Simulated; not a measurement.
# Si23H4O48 defect cell: relaxing the atoms and phonons, part 2 of 2

The task, for Si23H4O48 defect cell: 2 runs in a chain (relaxing the atoms and phonons).

DFT r2SCAN, scalar-relativistic, plane waves, PAW. Earlier steps stand in the parts before.

**3. Phonons**

It takes the final geometry of step 2.

input.yaml

```yaml
crystal:
  lattice:
    - [9.8316, 0.0, 0.0]
    - [-4.9158, 8.51441536, 0.0]
    - [0.0, 0.0, 10.8182]
  atoms:
    - { symbol: H, position: [0.1373450335, 0.0215230169, 0.1222361939] }
    - { symbol: H, position: [0.2245454204, 0.9256341332, 0.2453322253] }
    - { symbol: H, position: [0.4040041861, 0.9553012855, 0.1043182273] }
    - { symbol: O, position: [0.3128963586, 0.8532220572, 0.116418025] }
    - { symbol: O, position: [0.4518461754, 0.1487792232, 0.220176426] }
    - { symbol: O, position: [0.1365312252, 0.9319410038, 0.2802338676] }
    - { symbol: O, position: [0.209464257, 0.0739269384, 0.0541033212] }
    - { symbol: H, position: [0.3764225321, 0.1467730996, 0.1608406481] }
    - { symbol: Si, position: [0.0024407856, 0.7654678888, 0.3364359862] }
    - { symbol: Si, position: [0.5083719642, 0.2742390405, 0.332693278] }
    - { symbol: Si, position: [0.2312208841, 0.236213805, -0.0025044228] }
    - { symbol: Si, position: [0.2395597279, 0.7317766321, 0.0012069684] }
    - { symbol: O, position: [0.0786560196, 0.7145839739, 0.947512478] }
    - { symbol: O, position: [0.3687424058, 0.2956167507, 0.3903486032] }
    - { symbol: O, position: [0.2955760161, 0.3649989474, 0.1073759328] }
    - { symbol: O, position: [0.9362866856, 0.6377010288, 0.2257765567] }
    - { symbol: O, position: [0.5688546927, 0.2075240325, 0.9444636446] }
    - { symbol: O, position: [0.3657591192, 0.7920521077, 0.3922891926] }
    - { symbol: O, position: [0.0717018294, 0.703406608, 0.4445450345] }
    - { symbol: O, position: [0.3611520926, 0.2912016507, 0.8893178075] }
    - { symbol: O, position: [0.5760441354, 0.2105311761, 0.4404220914] }
    - { symbol: O, position: [0.364826996, 0.7890546516, 0.888871751] }
    - { symbol: O, position: [0.6446477731, 0.4424978752, 0.281412697] }
    - { symbol: O, position: [0.2021422996, 0.5637767604, 0.0563379776] }
    - { symbol: O, position: [0.0681845192, 0.2113967398, 0.94279742] }
    - { symbol: O, position: [0.8657363129, 0.7922520076, 0.3920619893] }
    - { symbol: O, position: [0.7975487397, 0.8712012946, 0.1060084362] }
    - { symbol: O, position: [0.9288809636, 0.1370932979, 0.2248556315] }
    - { symbol: O, position: [0.6354070873, 0.9275889724, 0.2747563955] }
    - { symbol: O, position: [0.7033911132, 0.0738066663, 0.0605707826] }
    - { symbol: Si, position: [0.0046928667, 0.7674092585, 0.836664503] }
    - { symbol: Si, position: [0.498649644, 0.2650066943, 0.8336549699] }
    - { symbol: Si, position: [0.2371512991, 0.2323613282, 0.4980725031] }
    - { symbol: Si, position: [0.235916051, 0.7324881301, 0.5009472044] }
    - { symbol: Si, position: [0.5002557765, 0.7643487571, 0.3329792993] }
    - { symbol: Si, position: [0.7333059554, 0.2377729934, 0.0018022296] }
    - { symbol: O, position: [0.1364012923, 0.9278715886, 0.7731990759] }
    - { symbol: O, position: [0.2112748277, 0.0705249618, 0.5569298049] }
    - { symbol: O, position: [0.0737167572, 0.2034351269, 0.4398489868] }
    - { symbol: O, position: [0.8692746376, 0.796184251, 0.8931289595] }
    - { symbol: O, position: [0.7938718039, 0.3680650788, 0.1099634774] }
    - { symbol: O, position: [0.4296249701, 0.6343144254, 0.2241469772] }
    - { symbol: Si, position: [0.0026236992, 0.2663106607, 0.3342881409] }
    - { symbol: Si, position: [0.7375805051, 0.7371498017, 0.0002712618] }
    - { symbol: Si, position: [0.2665322933, 0.4991805215, 0.166219477] }
    - { symbol: Si, position: [0.7657539946, 0.0023363774, 0.1669532778] }
    - { symbol: Si, position: [0.7708714327, 0.5056626718, 0.1696280269] }
    - { symbol: O, position: [0.2965442608, 0.8632688901, 0.6091637654] }
    - { symbol: O, position: [0.4306945684, 0.1335143495, 0.7261105546] }
    - { symbol: O, position: [0.1377985737, 0.4286026197, 0.2757155297] }
    - { symbol: O, position: [0.7104881046, 0.5762488084, 0.0614931029] }
    - { symbol: Si, position: [0.5012469835, 0.7627717795, 0.8316300608] }
    - { symbol: Si, position: [0.7369056745, 0.2367144237, 0.5009830697] }
    - { symbol: Si, position: [0.2685269419, -0.0011856252, 0.6661903252] }
    - { symbol: O, position: [0.5743638833, 0.7069661009, 0.9410540045] }
    - { symbol: O, position: [0.869884331, 0.2958361307, 0.3946373792] }
    - { symbol: Si, position: [-0.0026917099, 0.2688357696, 0.8329988454] }
    - { symbol: Si, position: [0.7355761744, 0.7346070028, 0.5004258598] }
    - { symbol: O, position: [0.6345299553, 0.4279295257, 0.7763381678] }
    - { symbol: O, position: [0.2093028812, 0.5696513839, 0.5579451426] }
    - { symbol: O, position: [0.6342362498, 0.9262268112, 0.7731565722] }
    - { symbol: O, position: [0.7059524223, 0.0725121252, 0.5586736489] }
    - { symbol: O, position: [0.2928878812, 0.3610290498, 0.6080100249] }
    - { symbol: O, position: [0.9305776239, 0.6318545598, 0.7319625547] }
    - { symbol: O, position: [0.5725991495, 0.7053383071, 0.4410055603] }
    - { symbol: O, position: [0.862007051, 0.2961452293, 0.8919095217] }
    - { symbol: O, position: [0.7960744411, 0.8681479947, 0.606456369] }
    - { symbol: O, position: [0.9266895445, 0.1365247599, 0.7261870148] }
    - { symbol: O, position: [0.1344106225, 0.4293927105, 0.7735418459] }
    - { symbol: O, position: [0.7103572897, 0.5747341522, 0.5627342325] }
    - { symbol: O, position: [0.7953843337, 0.3663075923, 0.6099971366] }
    - { symbol: O, position: [0.4305690027, 0.6299556768, 0.7251598299] }
    - { symbol: Si, position: [0.2667480203, 0.4970653319, 0.6661935228] }
    - { symbol: Si, position: [0.7658156266, 0.0007860952, 0.6659548083] }
    - { symbol: Si, position: [0.7680799912, 0.5008854817, 0.6701193285] }
scf:
  occupations: { method: fixed }
output:
  stress: false
  eigenvalues: true
kpoints:
  mp_grid: { grid: [1, 1, 1] }
hamiltonian:
  xc: r2scan
phonons:
  supercell: [1, 1, 1]
  displaced_sites: [0, 1, 2, 3, 4, 5, 6, 7]
  amplitude: 0.01
```

Command:

```
dft run input.yaml --threads 8 --pin off --max-ram 18432MiB --backend cpu --events-out ev --progress --plain --runs-dir out
```

The program printed:

```text
Warning: RAYON_NUM_THREADS=8 ignored (pool sized by the plan → 8); use --threads N
[... 11 set-up lines as earlier in the session ...]
Crystal: 75 atoms, lattice volume = 905.595 Å³
Basis set: ecut = 500 eV, 22965 PW (Γ), exchange–correlation on 360×360×400 points (125 copies of the dense FFT grid, shifted against one another)
Bands: 267, of which v1, the nominal top of the filled ones, is band 192 counted from 1 (191 counted from 0)
[... 1 set-up line as earlier in the session ...]
k-points: 1
[... 12 set-up lines as earlier in the session ...]
SCF iter   1: F=—  HF=-42141.463019 eV  |F-HF|=—  |Δ(HF+E_count)|=         —  Δρ=6.99e-3  dr2=4.43e-1  dr2_τ=6.35e0  ethr=1.77e-3  ⟨swp⟩=4.0  Hψ=1077  notcnv=0  defer=72
preconditioner: auto → Resta (q_TF=auto, 2.365 Å⁻¹)  ε∞=2.7  [insulator: Δε(μ)=6.547 eV  Ē_g=18.285 eV  n_scr=212 (ndim 8)  ℏωp=24.2 eV  f_vac=0.106  ε∞_Penn≈2.7]
SCF iter   2: F=—  HF=-42143.304836 eV  |F-HF|=—  |Δ(HF+E_count)|=    1.84e0  Δρ=4.69e-3  dr2=1.42e-1  dr2_τ=9.44e-3  ethr=1.15e-4  ⟨swp⟩=3.0  Hψ=508  notcnv=0  defer=73
SCF iter   3: F=—  HF=-42143.278970 eV  |F-HF|=—  |Δ(HF+E_count)|=   2.59e-2  Δρ=6.40e-4  dr2=2.27e-3  dr2_τ=1.35e-3  ethr=3.69e-5  ⟨swp⟩=2.0  Hψ=344  notcnv=0  defer=73
SCF iter   4: F=—  HF=-42143.279674 eV  |F-HF|=—  |Δ(HF+E_count)|=   7.04e-4  Δρ=2.65e-4  dr2=3.76e-4  dr2_τ=4.17e-5  ethr=5.90e-7  ⟨swp⟩=2.0  Hψ=392  notcnv=0  defer=73
SCF iter   5: F=—  HF=-42143.279687 eV  |F-HF|=—  |Δ(HF+E_count)|=   1.28e-5  Δρ=1.19e-4  dr2=9.13e-5  dr2_τ=1.31e-5  ethr=9.78e-8  ⟨swp⟩=2.0  Hψ=390  notcnv=0  defer=69
SCF iter   6: F=—  HF=-42143.279714 eV  |F-HF|=—  |Δ(HF+E_count)|=   2.72e-5  Δρ=4.60e-5  dr2=1.84e-5  dr2_τ=5.55e-7  ethr=2.38e-8  ⟨swp⟩=2.0  Hψ=365  notcnv=0  defer=69
SCF iter   7: F=—  HF=-42143.280803 eV  |F-HF|=—  |Δ(HF+E_count)|=   1.09e-3  Δρ=1.06e-5  dr2=8.53e-7  dr2_τ=7.34e-8  ethr=4.79e-9  ⟨swp⟩=2.0  Hψ=384  notcnv=0  defer=69
SCF iter   8: F=—  HF=-42143.280803 eV  |F-HF|=—  |Δ(HF+E_count)|=   2.29e-7  Δρ=4.22e-6  dr2=1.08e-7  dr2_τ=1.58e-8  ethr=2.22e-10  ⟨swp⟩=2.0  Hψ=390  notcnv=0  defer=69
SCF iter   9: F=—  HF=-42143.280803 eV  |F-HF|=—  |Δ(HF+E_count)|=   1.45e-8  Δρ=1.05e-6  dr2=7.20e-9  dr2_τ=1.13e-9  ethr=2.80e-11  ⟨swp⟩=2.0  Hψ=382  notcnv=0  defer=69
SCF iter  10: F=-42143.280803 eV  HF=-42143.280803 eV  |F-HF|=1.82e-10  |Δ(HF+E_count)|=   1.78e-9  Δρ=2.09e-7  dr2=3.88e-10  dr2_τ=4.83e-11  ethr=1.00e-12  ⟨swp⟩=17.0  Hψ=2138  notcnv=0
SCF 1 converged in 10 iterations: F = -42143.280803 eV  dr2 = 3.88e-10
[... 6 lines left out ...]
SCF 2 converged in 2 iterations: F = -42143.280803 eV  dr2 = 1.27e-10
[... 10 lines left out ...]
SCF 3 converged in 8 iterations: F = -42143.278387 eV  dr2 = 5.11e-11
[... 7 lines left out ...]
SCF 4 converged in 5 iterations: F = -42143.278605 eV  dr2 = 7.65e-11
[... 2 lines left out ...]
eigensolver tolerance schedule calibrated: the retry pair's looser diagonalisation under-reported the residual by θ = 0.50 (0.11/decade); ethr = c·dr2/N_el runs at the constant in force after the calibration composes with the one it found (an armed cap, an earlier calibration), c = 9.0e-2
[... 8 lines left out ...]
SCF 5 converged in 8 iterations: F = -42143.279412 eV  dr2 = 6.12e-11
[... 8 lines left out ...]
SCF 6 converged in 6 iterations: F = -42143.279388 eV  dr2 = 8.97e-12
[... 10 lines left out ...]
SCF 7 converged in 8 iterations: F = -42143.280002 eV  dr2 = 4.09e-11
[... 7 lines left out ...]
SCF 8 converged in 5 iterations: F = -42143.279944 eV  dr2 = 6.93e-11
[... 10 lines left out ...]
SCF 9 converged in 8 iterations: F = -42143.280222 eV  dr2 = 2.39e-11
[... 6 lines left out ...]
SCF 10 converged in 4 iterations: F = -42143.280192 eV  dr2 = 8.68e-11
[... 10 lines left out ...]
SCF 11 converged in 8 iterations: F = -42143.280170 eV  dr2 = 1.97e-11
[... 7 lines left out ...]
SCF 12 converged in 5 iterations: F = -42143.280219 eV  dr2 = 8.43e-12
[... 10 lines left out ...]
SCF 13 converged in 8 iterations: F = -42143.279583 eV  dr2 = 4.59e-11
[... 7 lines left out ...]
SCF 14 converged in 5 iterations: F = -42143.279474 eV  dr2 = 6.25e-11
[... 10 lines left out ...]
SCF 15 converged in 8 iterations: F = -42143.279879 eV  dr2 = 4.87e-11
[... 7 lines left out ...]
SCF 16 converged in 5 iterations: F = -42143.279871 eV  dr2 = 7.87e-11
[... 10 lines left out ...]
SCF 17 converged in 8 iterations: F = -42143.278987 eV  dr2 = 4.03e-11
[... 8 lines left out ...]
SCF 18 converged in 6 iterations: F = -42143.278959 eV  dr2 = 9.69e-12
[... 10 lines left out ...]
SCF 19 converged in 8 iterations: F = -42143.278965 eV  dr2 = 5.40e-11
[... 7 lines left out ...]
SCF 20 converged in 5 iterations: F = -42143.279021 eV  dr2 = 9.98e-11
[... 9 lines left out ...]
SCF 21 converged in 8 iterations: F = -42143.278982 eV  dr2 = 7.43e-11
[... 6 lines left out ...]
SCF 22 converged in 5 iterations: F = -42143.278756 eV  dr2 = 6.43e-11
[... 8 lines left out ...]
SCF 23 converged in 7 iterations: F = -42143.280635 eV  dr2 = 5.04e-11
[... 7 lines left out ...]
SCF 24 converged in 5 iterations: F = -42143.280637 eV  dr2 = 2.10e-11
[... 9 lines left out ...]
SCF 25 converged in 8 iterations: F = -42143.280354 eV  dr2 = 1.87e-11
[... 6 lines left out ...]
SCF 26 converged in 5 iterations: F = -42143.280442 eV  dr2 = 9.53e-12
[... 9 lines left out ...]
SCF 27 converged in 8 iterations: F = -42143.280152 eV  dr2 = 2.98e-11
[... 6 lines left out ...]
SCF 28 converged in 5 iterations: F = -42143.280208 eV  dr2 = 8.22e-11
[... 9 lines left out ...]
SCF 29 converged in 8 iterations: F = -42143.277827 eV  dr2 = 3.36e-11
[... 7 lines left out ...]
SCF 30 converged in 5 iterations: F = -42143.277971 eV  dr2 = 9.30e-11
[... 2 lines left out ...]
eigensolver tolerance schedule calibrated: the retry pair's looser diagonalisation under-reported the residual by θ = 0.56 (0.12/decade); ethr = c·dr2/N_el runs at the constant in force after the calibration composes with the one it found (an armed cap, an earlier calibration), c = 7.3e-2
[... 8 lines left out ...]
SCF 31 converged in 8 iterations: F = -42143.279667 eV  dr2 = 5.64e-11
[... 8 lines left out ...]
SCF 32 converged in 6 iterations: F = -42143.279744 eV  dr2 = 7.48e-12
[... 10 lines left out ...]
SCF 33 converged in 8 iterations: F = -42143.279544 eV  dr2 = 5.33e-11
[... 7 lines left out ...]
SCF 34 converged in 5 iterations: F = -42143.279526 eV  dr2 = 5.33e-11
[... 9 lines left out ...]
SCF 35 converged in 7 iterations: F = -42143.280641 eV  dr2 = 6.23e-11
[... 6 lines left out ...]
SCF 36 converged in 5 iterations: F = -42143.280691 eV  dr2 = 1.87e-11
[... 10 lines left out ...]
SCF 37 converged in 8 iterations: F = -42143.279763 eV  dr2 = 3.64e-11
[... 6 lines left out ...]
SCF 38 converged in 5 iterations: F = -42143.279763 eV  dr2 = 3.06e-11
[... 9 lines left out ...]
SCF 39 converged in 8 iterations: F = -42143.280372 eV  dr2 = 1.60e-11
[... 6 lines left out ...]
SCF 40 converged in 5 iterations: F = -42143.280340 eV  dr2 = 1.14e-11
[... 9 lines left out ...]
SCF 41 converged in 8 iterations: F = -42143.278760 eV  dr2 = 5.36e-11
[... 7 lines left out ...]
SCF 42 converged in 5 iterations: F = -42143.278719 eV  dr2 = 6.15e-11
[... 8 lines left out ...]
SCF 43 converged in 7 iterations: F = -42143.280666 eV  dr2 = 7.18e-11
[... 6 lines left out ...]
SCF 44 converged in 5 iterations: F = -42143.280650 eV  dr2 = 2.21e-11
[... 10 lines left out ...]
SCF 45 converged in 8 iterations: F = -42143.279248 eV  dr2 = 5.75e-11
[... 6 lines left out ...]
SCF 46 converged in 5 iterations: F = -42143.279273 eV  dr2 = 7.58e-11
[... 10 lines left out ...]
SCF 47 converged in 8 iterations: F = -42143.279955 eV  dr2 = 4.50e-11
[... 7 lines left out ...]
SCF 48 converged in 5 iterations: F = -42143.279852 eV  dr2 = 9.68e-11
[... 9 lines left out ...]
SCF 49 converged in 8 iterations: F = -42143.278801 eV  dr2 = 3.46e-11
[... 7 lines left out ...]
SCF 50 converged in 6 iterations: F = -42143.278753 eV  dr2 = 5.80e-12
SCF converged after 2 iterations
Free energy (F): -42143.280803 eV
Harris-Foulkes:  -42143.280803 eV  (|F-HF|=1.24e-10)
Internal energy: -42143.280803 eV  (E = F + TS)
E sigma→0 (E₀):  -42143.280803 eV
Fermi energy:    2.023758 eV
--- Per-component energies (eV) ---
  E_band       = -1969.895933
  E_kinetic    = 9728.753230
  E_local      = -23546.006094  (includes V_loc(G=0)·N_el)
  E_nonlocal   = 2817.016202
  E_hartree    = 8446.741294
  E_xc         = -4785.960675
  E_vxc        = -6356.105838  (∫ρ·V_xc dr)
  E_paw        = -19686.347290  (= ΣΔE_a)
  E_vpaw       = -1907.142902  (= ΣTr[D̂ρ^β])
  E_aug_tail   = 0.049370  (compensation charges beyond the density's cutoff)
  E_vtau       = 400.057163  (kinetic-family band-sum trace: ∫τ·v_τ [+ j·A + Jᵃ·Aᵃ] dr)
  E_ewald      = -15114.235719
  E_core_change = -3.291123  (= ΣΔE_core)
  E_smearing   = -0.000000  (= −TS)
  E_closure    = 0.000000  (closes the sum)
  Σ components = -42143.280803   (vs F -42143.280803, Δ=0.00e0)
--- Forces (eV/Å), atoms counted from 1 ---
  atom   1  H      0.00127825    -0.00266416     0.00370477
  atom   2  H      0.00742547    -0.00023783    -0.00475362
  atom   3  H      0.00203160    -0.00182824     0.00051236
  atom   4  O     -0.00328777    -0.00394143    -0.00440372
  atom   5  O     -0.00282705     0.00563709     0.00283998
  atom   6  O     -0.00689198    -0.00039851     0.00324163
  atom   7  O      0.00090129     0.00347167    -0.00113291
  atom   8  H      0.00248504    -0.00252266     0.00079961
  atom   9  Si    -0.00153488     0.00196728    -0.00091641
  atom  10  Si    -0.00008152    -0.00531436    -0.00544912
  atom  11  Si    -0.00315659     0.00224581     0.00092767
  atom  12  Si     0.00242043     0.00105818     0.00153950
  atom  13  O     -0.00043603    -0.00114013     0.00103688
  atom  14  O     -0.00074435    -0.00081730     0.00036889
  atom  15  O     -0.00289064     0.00234549    -0.00063875
  atom  16  O      0.00074032     0.00021149     0.00194568
  atom  17  O      0.00078497    -0.00016227    -0.00026287
  atom  18  O     -0.00049500    -0.00021709    -0.00026440
  atom  19  O     -0.00062005    -0.00054677     0.00063430
  atom  20  O      0.00147435    -0.00360700     0.00009692
  atom  21  O      0.00074144     0.00062072     0.00176162
  atom  22  O      0.00034976     0.00040150     0.00078763
  atom  23  O      0.00083425     0.00317992    -0.00014088
  atom  24  O      0.00050445     0.00286134     0.00200508
  atom  25  O      0.00142946    -0.00035240    -0.00191082
  atom  26  O      0.00017421     0.00065088    -0.00197754
  atom  27  O     -0.00101599     0.00009157     0.00005175
  atom  28  O      0.00019138     0.00054457    -0.00082595
  atom  29  O     -0.00065323    -0.00027011    -0.00013270
  atom  30  O     -0.00154802    -0.00182529    -0.00006955
  atom  31  Si    -0.00153560    -0.00027627     0.00059555
  atom  32  Si    -0.00112434     0.00091481    -0.00114684
  atom  33  Si     0.00121055     0.00093331     0.00048446
  atom  34  Si    -0.00001785     0.00057707    -0.00043684
  atom  35  Si     0.00216089     0.00146699     0.00172300
  atom  36  Si     0.00038415     0.00094200     0.00112692
  atom  37  O     -0.00009360     0.00094402     0.00024631
  atom  38  O     -0.00025521    -0.00039261    -0.00008145
  atom  39  O      0.00005762    -0.00030573    -0.00038875
  atom  40  O      0.00010399    -0.00071306    -0.00071411
  atom  41  O      0.00119242     0.00100101    -0.00127057
  atom  42  O     -0.00059270     0.00089702    -0.00120011
  atom  43  Si    -0.00041188     0.00109504     0.00052870
  atom  44  Si     0.00088655     0.00094603     0.00054725
  atom  45  Si     0.00178571    -0.00424483    -0.00186000
  atom  46  Si     0.00194627    -0.00144595    -0.00042054
  atom  47  Si    -0.00221241    -0.00163719     0.00024416
  atom  48  O      0.00034939    -0.00039614     0.00023073
  atom  49  O     -0.00017345     0.00075421    -0.00000213
  atom  50  O     -0.00108945    -0.00083792     0.00032282
  atom  51  O      0.00066958     0.00138185     0.00080903
  atom  52  Si     0.00150049    -0.00020810    -0.00012690
  atom  53  Si    -0.00140882    -0.00052072    -0.00057720
  atom  54  Si     0.00021928    -0.00004067    -0.00021089
  atom  55  O     -0.00125908    -0.00084648    -0.00007916
  atom  56  O      0.00067092     0.00017796     0.00008932
  atom  57  Si    -0.00045654     0.00140129     0.00092819
  atom  58  Si     0.00019490    -0.00093419     0.00153286
  atom  59  O     -0.00007498     0.00040347    -0.00034643
  atom  60  O      0.00046430     0.00051253    -0.00007953
  atom  61  O      0.00005258     0.00001447    -0.00024325
  atom  62  O      0.00020358     0.00042219     0.00028550
  atom  63  O      0.00015988     0.00061008    -0.00031702
  atom  64  O      0.00009945    -0.00031536     0.00142430
  atom  65  O     -0.00130015     0.00020054    -0.00100575
  atom  66  O      0.00005884    -0.00010658    -0.00040395
  atom  67  O      0.00038108     0.00018026     0.00017235
  atom  68  O      0.00034506    -0.00044449    -0.00065511
  atom  69  O      0.00060589    -0.00090185    -0.00030351
  atom  70  O      0.00049231     0.00018138    -0.00018190
  atom  71  O     -0.00030766    -0.00058101    -0.00031472
  atom  72  O     -0.00026828    -0.00029097     0.00111946
  atom  73  Si    -0.00045456    -0.00047019     0.00007711
  atom  74  Si    -0.00035096     0.00040316     0.00056417
  atom  75  Si    -0.00038740     0.00011074    -0.00006239
  max |Σ_I F_I| component: 4.34e-6 eV/Å
--- Band table (eV) ---
[... 1 line left out ...]
--- Phonons: 48 displaced members + reference (amplitude 0.01 Å, Σ member SCF iterations 312) ---
  symmetry images taken by strict's conditions (phonons.symmetry_images: auto; settled by no image being taken that strict refuses)
  force constants formed among 8 of 75 sites (H 0, H 1, H 2, O 3, O 4, O 5, O 6, H 7); the other 67 at rest. The modes move the named sites alone.
  the frequencies, the zero-point energy and the sums are of the block with the acoustic sum rule laid on its rows. Row sums over every site: 6.2e-4 eV/Å² at the most
  transpose residual: 1.0e-2 eV/Å²
  largest component of a force at the reference: 7.4e-3 eV/Å on a named site, 5.4e-3 eV/Å on a site at rest
  frequencies among the named sites at Γ of the cell (cm⁻¹): 180.05 228.55 242.66 246.96 258.70 269.15 282.93 292.66 428.99 475.85 553.73 709.17 734.96 751.34 761.10 809.19 831.34 928.83 994.69 1142.28 3528.34 3586.08 3616.93 3785.52
  unstable modes among the named sites: 0
  frequencies as built, with no sum rule (cm⁻¹): 180.09 228.55 242.66 246.95 258.70 269.14 282.92 292.66 429.00 475.87 553.75 709.17 734.95 751.34 761.10 809.19 831.35 928.83 994.69 1142.28 3528.34 3586.08 3616.94 3785.52
  zero-point energy: 1.589478 eV/cell   skipped modes (ω ≤ 0): 0
  not written: the harmonic force-constant file, the file of eigenvectors (these modes' are written with the force constants), the density of states and the dispersion, which are of every site
```

It took 11 min on 8 threads of Intel Xeon Platinum 8259CL at 2.50GHz (Skylake/Cascade Lake), shared host; peak memory 4 GiB.

**4. The runs side by side**

What follows sums up all 2 parts.

```
step  energy (eV)  gap on the mesh (eV)     time
   2   -42143.281                  6.50  2.7 min
```

```
            quantity                                                  value
local modes (step 3)  809, 831, 929, 995, 1142, 3528, 3586, 3617, 3786 cm⁻¹
```

In words: The modes of step 3 move 8 of the 75 atoms alone, the rest held, so they are local, harmonic estimates and the soft ones are least sound.

These are semilocal Kohn-Sham gaps, which aren't the measured quantity. Such gaps usually fall short of the measured ones.
